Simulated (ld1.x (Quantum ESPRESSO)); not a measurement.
**Pseudopotential generation for zinc: RRKJ, PBE**

Do these settings give a usable potential? It is generated, then checked for transferability, scattering, ghosts and hardness.

The numbers are computed with ld1.x (Quantum ESPRESSO) 7.5 (PBE, fully relativistic, spin-unpolarised reference atom).

1 further run of the same task is left out (set aside as unsound or not needed).

### 1 Starting point

Typed settings, in words:

```
element                 : zinc (Zn, Z = 30)
type                    : norm-conserving RRKJ (Kleinman–Bylander form)
frozen core             : [Ar]
valence charge          : 12
reference configuration : 3d10 4s2 4p0
partial waves           : 4s (bound): rc 1.70 bohr; 3d (bound): rc 1.45 bohr; 4p (bound, empty): rc 2.30 bohr
local potential         : the p channel
core correction         : not asked for
```

The nodes and maxima of the atom's own shells, from an earlier all-electron run, set the scale for the radii.

All-electron outer shells of the reference configuration (PBE, scalar-relativistic, ld1.x):

```
shell  level (eV)  outermost node (bohr)  outermost maximum (bohr)
   3s     -129.23                   0.28                      0.59
   3p      -83.40                   0.25                      0.59
   3d      -10.14                      –                      0.57
   4s       -5.98                   0.85                      2.09
   4p       -1.12                   0.92                      3.08
```

### 2 Generating the potential

File Zn.in:

```
 &input
   title='Zn', zed=30., rel=2, dft='PBE', iswitch=3,
   config='[Ar] 3d10 4s2 4p0', rel_dist='average',
   nld=5, rlderiv=2.50, eminld=-3.0, emaxld=5.0, deld=0.02
 /
 &inputp
   pseudotype=2, tm=.false., lloc=1,
   nlcc=.false.,
   file_pseudopw='Zn.UPF', file_wfcaegen='ae.wfc', file_wfcncgen='nc.wfc', file_beta='beta', file_chi='chi'
 /
3
4S  1  0   2.00   0.00  1.70  1.70  0.0
3D  3  2  10.00   0.00  1.45  1.45  0.0
4P  2  1   0.00   0.00  2.30  2.30  0.0
 &test
   configts(1)='3d10 4s2 4p0'
 /
```

Started as:

```console
$ ld1.x < Zn.in > Zn.out
```

The output, Zn.out (without the banner and most projector matrices):

```text
     Program LD1 v.7.5
     --------------------------- All-electron run ----------------------------

     Zn
     dirac relativistic calculation

     atomic number is 30.00
     dft =PBE   lsd =0 sic =0 latt =0  beta=0.20 tr2=1.0E-14
     Exchange-correlation= PBE
                           (   1   4   3   4   0   0   0)
     mesh =1201 r(mesh) =  99.36527 a.u. xmin = -7.00 dx = 0.01250
     1 Ry =  13.60569312 eV, c = 137.03599908

     n l j   nl                  e(Ry)          e(Ha)          e(eV)
     Spin orbit split results
     1 0 0.5 1S 1( 2.00)      -699.9404      -349.9702     -9523.1746
     2 0 0.5 2S 1( 2.00)       -85.1048       -42.5524     -1157.9093
     2 1 0.5 2P 1( 2.00)       -74.9447       -37.4723     -1019.6743
     2 1 1.5 2P 1( 4.00)       -73.1901       -36.5950      -995.8018
     3 0 0.5 3S 1( 2.00)        -9.4956        -4.7478      -129.1944
     3 1 0.5 3P 1( 2.00)        -6.2799        -3.1399       -85.4421
     3 1 1.5 3P 1( 4.00)        -6.0546        -3.0273       -82.3776
     3 2 1.5 3D 1( 4.00)        -0.7610        -0.3805       -10.3541
     3 2 2.5 3D 1( 6.00)        -0.7348        -0.3674        -9.9976
     4 0 0.5 4S 1( 2.00)        -0.4394        -0.2197        -5.9781
     4 1 0.5 4P 1( 0.00)        -0.0850        -0.0425        -1.1559
     4 1 1.5 4P 1( 0.00)        -0.0806        -0.0403        -1.0968
     Averaged results
     1 0     1S 1( 2.00)      -699.9404      -349.9702     -9523.1746
     2 0     2S 1( 2.00)       -85.1048       -42.5524     -1157.9093
     2 1     2P 1( 6.00)       -73.7749       -36.8875     -1003.7593
     3 0     3S 1( 2.00)        -9.4956        -4.7478      -129.1944
     3 1     3P 1( 6.00)        -6.1297        -3.0649       -83.3991
     3 2     3D 1(10.00)        -0.7453        -0.3726       -10.1402
     4 0     4S 1( 2.00)        -0.4394        -0.2197        -5.9781
     4 1     4P 1( 0.00)        -0.0821        -0.0410        -1.1165

     final scf error:  9.4E-15 reached in  27 iterations

     Etot =   -3592.171991 Ry,   -1796.085996 Ha,  -48873.989757 eV

     Ekin =    3658.908404 Ry,    1829.454202 Ha,   49781.984913 eV
     Encl =   -8666.167699 Ry,   -4333.083849 Ha, -117909.218259 eV
     Eh   =    1558.237903 Ry,     779.118951 Ha,   21200.906719 eV
     Exc  =    -143.150600 Ry,     -71.575300 Ha,   -1947.663130 eV

     normalization and overlap integrals

     s(1S/1S) =  1.000000  <r> =   0.0503  <r2> =    0.0034  r(max) =   0.0329
     s(2S/2S) =  1.000000  <r> =   0.2260  <r2> =    0.0603  r(max) =   0.1894
     s(2P/2P) =  1.000000  <r> =   0.1959  <r2> =    0.0472  r(max) =   0.1513
     s(2P/2P) =  1.000000  <r> =   0.1993  <r2> =    0.0487  r(max) =   0.1532
     s(3S/3S) =  1.000000  <r> =   0.6809  <r2> =    0.5360  r(max) =   0.5908
     s(3P/3P) =  1.000000  <r> =   0.7060  <r2> =    0.5893  r(max) =   0.5835
     s(3P/3P) =  1.000000  <r> =   0.7168  <r2> =    0.6076  r(max) =   0.5983
     s(3D/3D) =  1.000000  <r> =   0.9064  <r2> =    1.1183  r(max) =   0.5620
     s(3D/3D) =  1.000000  <r> =   0.9151  <r2> =    1.1423  r(max) =   0.5691
     s(4S/4S) =  1.000000  <r> =   2.6548  <r2> =    8.2944  r(max) =   2.0882
     s(4P/4P) =  1.000000  <r> =   4.2846  <r2> =   22.6720  r(max) =   3.0383
     s(4P/4P) =  1.000000  <r> =   4.3711  <r2> =   23.5960  r(max) =   3.1152

     ------------------------ End of All-electron run ------------------------

     --------------------- Generating NC pseudopotential ---------------------

      Generating local pot.: lloc=1, j= 0.50, matching radius rcloc =   2.3000

      Generating local pot.: lloc=1, j= 1.50, matching radius rcloc =   2.3000

     Fully relativistic calculation: |psi|^2

     Wfc 4S LC norm =  0.99996240 SC norm =  0.00003479 missing  0.00000281

     Wfc 3D LC norm =  0.99970446 SC norm =  0.00029552 missing  0.00000002

     Wfc 3D LC norm =  0.99970802 SC norm =  0.00029139 missing  0.00000060

      Wfc   4S  rcut= 1.688  Estimated cut-off energy=       42.27 Ry
      This function has    0 nodes for 0 < r <    1.688

      Wfc   3D  rcut= 1.453  Estimated cut-off energy=      111.55 Ry
      This function has    0 nodes for 0 < r <    1.453

      Wfc   3D  rcut= 1.453  Estimated cut-off energy=      111.51 Ry
      This function has    0 nodes for 0 < r <    1.453

     ------------------- End of pseudopotential generation -------------------

     [... the all-electron block is printed once more ...]


     Computing logarithmic derivative in   2.50321
     Message from routine run_pseudo:
     Warning: convergence not achieved
     Computing logarithmic derivative in   2.50321
     Computing the partial wave expansion
     R is outside the sphere for l=    0 j= 0.50
       no projector for channel:   1
       no projector for channel:   1
     R is outside the sphere for l=    2 j= 1.50
     R is outside the sphere for l=    2 j= 2.50

     ---------------------- Testing the pseudopotential ----------------------

     Zn
     dirac relativistic calculation

     atomic number is 30.00   valence charge is 12.00
     dft =PBE   lsd =0 sic =0 latt =0  beta=0.20 tr2=1.0E-14
     mesh =1201 r(mesh) =  99.36527 xmin = -7.00 dx = 0.01250

     n l  j  nl             e AE (Ry)       e PS (Ry)    De AE-PS (Ry)
     3 2 1.5 3D   1( 4.00)       -0.76101       -0.76101        0.00000
     3 2 2.5 3D   1( 6.00)       -0.73481       -0.73481        0.00000
     1 0 0.5 4S   1( 2.00)       -0.43938       -0.43938        0.00000
     2 1 0.5 4P   1( 0.00)       -0.08496       -0.08202       -0.00294
     2 1 1.5 4P   1( 0.00)       -0.08061       -0.08202        0.00141

     eps = 5.5E-10  iter =201

     Etot =   -3592.171991 Ry,   -1796.085996 Ha,  -48873.989757 eV
     Etotps =  -115.546503 Ry,     -57.773251 Ha,   -1572.090257 eV

     Ekin =     137.874635 Ry,      68.937317 Ha,    1875.879970 eV
     Encl =    -207.553079 Ry,    -103.776539 Ha,   -2823.903498 eV
     Ehrt =     112.300985 Ry,      56.150492 Ha,    1527.932736 eV
     Ecxc =     -17.227299 Ry,      -8.613650 Ha,    -234.389346 eV
     Epseu=    -140.941744 Ry,     -70.470872 Ha,   -1917.610120 eV

     ---------------------- End of pseudopotential test ----------------------
```

Run time: 2.2 s. Hardware: 1 thread, shared host. This counts the later configuration tests of the new file too.

### 3 Configuration tests

File Zn.test.in:

```
 &input
   title='Zn', zed=30., rel=2, dft='PBE', iswitch=2,
   config='[Ar] 3d10 4s2 4p0', rel_dist='average'
 /
 &test
   file_pseudo='Zn.UPF', nconf=8,
   configts(1)='3d10 4s2 4p0',
   configts(2)='3d10 4s1 4p0',
   configts(3)='3d10 4s0 4p0',
   configts(4)='3d9 4s0 4p0',
   configts(5)='3d9 4s2 4p1',
   configts(6)='3d10 4s1 4p1',
   configts(7)='3d8 4s0 4p0',
   configts(8)='3d10 4s0 4p2'
 /
```

Started as:

```console
$ ld1.x < Zn.test.in > Zn.test.out
```

Zn.test.out, the pseudopotential blocks, each with the warnings that came before it:

```text
     Warning: convergence not achieved
     Warning: n=1, l=0 expected 0 nodes, found 1
     Warning: n=3, l=2 expected 0 nodes, found 1
     ---------------------- Testing the pseudopotential ----------------------

     Zn
     dirac relativistic calculation

     atomic number is 30.00   valence charge is 12.00
     dft =PBE   lsd =0 sic =0 latt =0  beta=0.20 tr2=1.0E-14
     mesh =1201 r(mesh) =  99.36527 xmin = -7.00 dx = 0.01250

     n l  j  nl             e AE (Ry)       e PS (Ry)    De AE-PS (Ry)
     3 2 1.5 3D   1( 4.00)       -0.76101       -0.76101        0.00000
     3 2 2.5 3D   1( 6.00)       -0.73481       -0.73481        0.00000
     1 0 0.5 4S   1( 2.00)       -0.43938       -0.43938        0.00000
     2 1 0.5 4P   1( 0.00)       -0.08496       -0.08202       -0.00294
     2 1 1.5 4P   1( 0.00)       -0.08061       -0.08202        0.00141

     eps = 2.7E-07  iter =201

     Etot =   -3592.171991 Ry,   -1796.085996 Ha,  -48873.989757 eV
     Etotps =  -115.546503 Ry,     -57.773251 Ha,   -1572.090257 eV

     Ekin =     137.874635 Ry,      68.937317 Ha,    1875.879971 eV
     Encl =    -207.553079 Ry,    -103.776539 Ha,   -2823.903498 eV
     Ehrt =     112.300985 Ry,      56.150492 Ha,    1527.932736 eV
     Ecxc =     -17.227299 Ry,      -8.613650 Ha,    -234.389346 eV
     Epseu=    -140.941744 Ry,     -70.470872 Ha,   -1917.610120 eV

     ---------------------- End of pseudopotential test ----------------------

     BEWARE! Errors in PS-KS equations
     Warning: n=2, l=1 expected 0 nodes, found 2
     ---------------------- Testing the pseudopotential ----------------------

     Zn
     [...]
     n l  j  nl             e AE (Ry)       e PS (Ry)    De AE-PS (Ry)
     3 2 1.5 3D   1( 4.00)       -1.46810       -1.52726        0.05916  !
     3 2 2.5 3D   1( 6.00)       -1.44170       -1.50195        0.06025  !
     1 0 0.5 4S   1( 1.00)       -1.02872       -1.02282       -0.00590  !
     2 1 0.5 4P   1( 0.00)       -0.57771       -0.57771        0.00000
     2 1 1.5 4P   1( 0.00)       -0.56868       -0.56868        0.00000

     eps = 2.1E-15  iter = 12

     Etot =   -3591.445205 Ry,   -1795.722603 Ha,  -48864.101330 eV
     Etotps =   -16.143556 Ry,      -8.071778 Ha,    -219.644269 eV
     dEtot_ae =       0.726786 Ry
     dEtot_ps =      99.402947 Ry,   Delta E=     -98.676161 Ry

     [...]
     ---------------------- End of pseudopotential test ----------------------

     ---------------------- Testing the pseudopotential ----------------------

     Zn
     [...]
     n l  j  nl             e AE (Ry)       e PS (Ry)    De AE-PS (Ry)
     3 2 1.5 3D   1( 4.00)       -2.28373       -2.27888       -0.00485
     3 2 2.5 3D   1( 6.00)       -2.25704       -2.25212       -0.00493
     1 0 0.5 4S   1( 0.00)       -1.69247       -1.69247        0.00000
     2 1 0.5 4P   1( 0.00)       -1.16002       -1.14713       -0.01288  !
     2 1 1.5 4P   1( 0.00)       -1.14627       -1.14713        0.00086

     eps = 9.1E-15  iter = 17

     Etot =   -3590.089668 Ry,   -1795.044834 Ha,  -48845.658307 eV
     Etotps =  -113.467609 Ry,     -56.733805 Ha,   -1543.805469 eV
     dEtot_ae =       2.082323 Ry
     dEtot_ps =       2.078894 Ry,   Delta E=       0.003429 Ry

     [...]
     ---------------------- End of pseudopotential test ----------------------

     ---------------------- Testing the pseudopotential ----------------------

     Zn
     [...]
     n l  j  nl             e AE (Ry)       e PS (Ry)    De AE-PS (Ry)
     3 2 1.5 3D   1( 3.60)       -3.74477       -3.78936        0.04459  !
     3 2 2.5 3D   1( 5.40)       -3.71572       -3.76005        0.04433  !
     1 0 0.5 4S   1( 0.00)       -2.61335       -2.61335        0.00000
     2 1 0.5 4P   1( 0.00)       -1.97212       -1.95437       -0.01775  !
     2 1 1.5 4P   1( 0.00)       -1.95132       -1.95437        0.00305

     eps = 5.6E-15  iter = 15

     Etot =   -3587.110496 Ry,   -1793.555248 Ha,  -48805.124606 eV
     Etotps =  -110.468588 Ry,     -55.234294 Ha,   -1503.001704 eV
     dEtot_ae =       5.061495 Ry
     dEtot_ps =       5.077915 Ry,   Delta E=      -0.016420 Ry

     [...]
     ---------------------- End of pseudopotential test ----------------------

     BEWARE! Errors in PS-KS equations
     ---------------------- Testing the pseudopotential ----------------------

     Zn
     [...]
     n l  j  nl             e AE (Ry)       e PS (Ry)    De AE-PS (Ry)
     3 2 1.5 3D   1( 3.60)       -1.35425       -3.34093        1.98669  !
     3 2 2.5 3D   1( 5.40)       -1.32585       -3.31170        1.98585  !
     1 0 0.5 4S   1( 2.00)       -0.63620       -1.20539        0.56919  !
     2 1 0.5 4P   1( 0.33)       -0.19596       -0.69225        0.49629  !
     2 1 1.5 4P   1( 0.67)       -0.18817       -0.69225        0.50409  !

     eps = 6.3E-15  iter = 49

     Etot =   -3591.272167 Ry,   -1795.636083 Ha,  -48861.747025 eV
     Etotps =  -113.696824 Ry,     -56.848412 Ha,   -1546.924100 eV
     dEtot_ae =       0.899824 Ry
     dEtot_ps =       1.849678 Ry,   Delta E=      -0.949854 Ry

     [...]
     ---------------------- End of pseudopotential test ----------------------

     BEWARE! Errors in PS-KS equations
     ---------------------- Testing the pseudopotential ----------------------

     Zn
     [...]
     n l  j  nl             e AE (Ry)       e PS (Ry)    De AE-PS (Ry)
     3 2 1.5 3D   1( 4.00)       -0.92299       -1.59816        0.67517  !
     3 2 2.5 3D   1( 6.00)       -0.89666       -1.57158        0.67492  !
     1 0 0.5 4S   1( 1.00)       -0.54391       -0.55406        0.01015  !
     2 1 0.5 4P   1( 0.33)       -0.15819       -0.63719        0.47900  !
     2 1 1.5 4P   1( 0.67)       -0.15256       -0.63719        0.48463  !

     eps = 3.5E-15  iter = 46

     Etot =   -3591.798224 Ry,   -1795.899112 Ha,  -48868.904393 eV
     Etotps =  -114.910268 Ry,     -57.455134 Ha,   -1563.433838 eV
     dEtot_ae =       0.373767 Ry
     dEtot_ps =       0.636235 Ry,   Delta E=      -0.262468 Ry

     [...]
     ---------------------- End of pseudopotential test ----------------------

     ---------------------- Testing the pseudopotential ----------------------

     Zn
     [...]
     n l  j  nl             e AE (Ry)       e PS (Ry)    De AE-PS (Ry)
     3 2 1.5 3D   1( 3.20)       -5.40936       -5.48354        0.07419  !
     3 2 2.5 3D   1( 4.80)       -5.37781       -5.45174        0.07394  !
     1 0 0.5 4S   1( 0.00)       -3.64162       -3.64162        0.00000
     2 1 0.5 4P   1( 0.00)       -2.90346       -2.89026       -0.01321  !
     2 1 1.5 4P   1( 0.00)       -2.87526       -2.89026        0.01500  !

     eps = 1.8E-15  iter = 14

     Etot =   -3582.567318 Ry,   -1791.283659 Ha,  -48743.311522 eV
     Etotps =  -105.863069 Ry,     -52.931535 Ha,   -1440.340431 eV
     dEtot_ae =       9.604673 Ry
     dEtot_ps =       9.683434 Ry,   Delta E=      -0.078761 Ry

     [...]
     ---------------------- End of pseudopotential test ----------------------

     ---------------------- Testing the pseudopotential ----------------------

     Zn
     [...]
     n l  j  nl             e AE (Ry)       e PS (Ry)    De AE-PS (Ry)
     3 2 1.5 3D   1( 4.00)       -1.05694       -1.05771        0.00076
     3 2 2.5 3D   1( 6.00)       -1.03049       -1.03119        0.00070
     1 0 0.5 4S   1( 0.00)       -0.62409       -0.73670        0.11261  !
     2 1 0.5 4P   1( 0.67)       -0.21490       -0.21016       -0.00474
     2 1 1.5 4P   1( 1.33)       -0.20816       -0.21016        0.00200

     eps = 3.0E-15  iter = 24

     Etot =   -3591.396147 Ry,   -1795.698074 Ha,  -48863.433860 eV
     Etotps =  -114.771269 Ry,     -57.385634 Ha,   -1561.542663 eV
     dEtot_ae =       0.775844 Ry
     dEtot_ps =       0.775234 Ry,   Delta E=       0.000610 Ry

     [...]
     ---------------------- End of pseudopotential test ----------------------
```

3 tests gave no usable energy difference (3d10 4s1 4p0; 3d9 4s2 4p1; 3d10 4s1 4p1).

The tests as a table, with energies relative to 3d10 4s2 4p0.

```tsv
valence configuration	charge	ΔE all-electron (eV)	error AE − PS (meV)
3d10 4s0 4p0	+2	28.331	+47
3d9 4s0 4p0	+3	68.865	-223
3d8 4s0 4p0	+4	130.678	-1072
3d10 4s0 4p2	0	10.556	+8.3
```

### 4 Does it scatter like the atom?

Taken from the files of the generation run. The phase is arctan(r·u′/u) with u = r·R, unwrapped, with energies in Ry. A pole is an energy at which the radial function vanishes at the test radius. The pseudo phase is shifted by a multiple of π to meet the all-electron one at the reference energy. Levels narrower than the energy grid can be missing from the poles. The last column is the largest difference on the grid between −1 and +1 Ry.

```tsv
channel	radius (bohr)	reference (Ry)	poles AE	poles PS	window around the reference with phases within 0.05 rad (Ry)	largest difference near zero (rad)
s	2.50	-0.44	1.18	1.29	below 2.8	0.012
p1/2	2.50	-0.08	2.26	2.21	below 3.9	0.042
p3/2	2.50	-0.08	2.33	2.21	below 3.7	0.023
d3/2	2.50	-0.76	-0.68, 4.33	-0.68	below 0.5	0.101
d5/2	2.50	-0.73	-0.66, 4.34	-0.65	below 0.5	0.098
```

Phases (rad) along the scan:

```
E (Ry)  d3/2 AE  d3/2 PS  p3/2 AE  p3/2 PS
 -3.00    1.351    1.352    1.322    1.321
 -2.52    1.332    1.334    1.296    1.294
 -2.04    1.306    1.309    1.260    1.258
 -1.56    1.264    1.269    1.206    1.204
 -1.08    1.143    1.153    1.117    1.114
 -0.60   -1.703   -1.696    0.941    0.937
 -0.12   -1.891   -1.872    0.488    0.476
  0.36   -2.008   -1.966   -0.533   -0.557
  0.84   -2.197   -2.096   -1.153   -1.168
  1.32   -2.632   -2.335   -1.381   -1.393
  1.80   -3.550   -2.858   -1.494   -1.506
  2.28   -4.189   -3.669   -1.565   -1.580
  2.76   -4.443   -4.166   -1.619   -1.639
  3.24   -4.568   -4.391   -1.668   -1.698
  3.72   -4.645   -4.509   -1.718   -1.767
  4.20   -4.700   -4.582   -1.780   -1.870
  4.68   -4.745   -4.633   -1.868   -2.078
```

### 5 Cutoff and ghost test in a Bessel basis

This step uses the generator's waves and projectors in a separate script. Basis: spherical Bessel functions vanishing at 20 bohr, q² up to the cutoff; potential fixed at the reference.

All-electron valence levels (Ry): 4s -0.4394, 3d3/2 -0.7610, 3d5/2 -0.7348, 4p1/2 -0.0850, 4p3/2 -0.0806. The lowest levels of each channel (Ry) by cutoff; the last column sums, over occupied levels, occupation times the distance from the level at 400 Ry. A positive value at high cutoff is not a bound level.

```
cutoff (Ry)     s #1     s #2  d3/2 #1  d5/2 #1  p1/2 #1  p3/2 #1    f #1  Σ f·Δε (mRy)
          8  -1.1654  -0.3857   0.0659   0.0658  -0.0809  -0.0809  0.1145        8218.8
         15  -3.0654  -0.4385   0.0658   0.0658  -0.0819  -0.0819  0.1145        8113.2
         30  -3.5063  -0.4394   0.0657   0.0657  -0.0820  -0.0820  0.1145        8110.0
         45  -3.5065  -0.4394   0.0311   0.0366  -0.0820  -0.0820  0.1145        7797.3
         60  -3.5071  -0.4394  -0.6281  -0.6048  -0.0820  -0.0820  0.1145        1311.8
         90  -3.5078  -0.4394  -0.7598  -0.7336  -0.0820  -0.0820  0.1145          11.9
        110  -3.5080  -0.4394  -0.7603  -0.7341  -0.0820  -0.0820  0.1145           6.8
        140  -3.5081  -0.4394  -0.7609  -0.7347  -0.0820  -0.0820  0.1145           1.1
        160  -3.5082  -0.4394  -0.7610  -0.7348  -0.0820  -0.0820  0.1145           0.7
        200  -3.5083  -0.4394  -0.7610  -0.7348  -0.0820  -0.0820  0.1145           0.2
        400  -3.5083  -0.4394  -0.7610  -0.7348  -0.0820  -0.0820  0.1145           0.0
```

The sum stays within 10 mRy from 110 Ry and within 1 mRy from 160 Ry. The sum leaves out empty levels, which can need more. Ghost test: ghost state, bound below the all-electron valence or empty levels of the same l: s at -47.7 eV.

### 6 What came out

| quantity | value |
| --- | --- |
| cutoffs for 10 and 1 mRy, occupied levels | 110 Ry and 160 Ry |
| bound ghosts | s at -47.73 eV |
| largest test error (AE − PS) | -1072 meV, for 3d8 4s0 4p0 (3 tests unsolved) |
| largest phase difference near zero energy, channels read | 0.101 rad |

What this shows: It has a bound ghost (s), a state that the atom doesn't have, and that rules the file out. By total energies transferability is poor: the largest error is 1072 meV on 130.7 eV, for 3d8 4s0 4p0. That test lies far up in energy; among those under 40 eV, nearer to bonding, the largest error is 47 meV. Of the tests 3 gave no usable energy difference, which is a warning in itself. It counts as hard, with 110 Ry needed at the looser tolerance. The slowest occupied level is 3d: taken alone it needs 110 Ry to come within 1 mRy, against 15 Ry for 4s. Near zero energy the largest phase difference among the channels read is 0.10 rad, in the d3/2 channel. These are tests on the free atom; a crystal test is still owed.
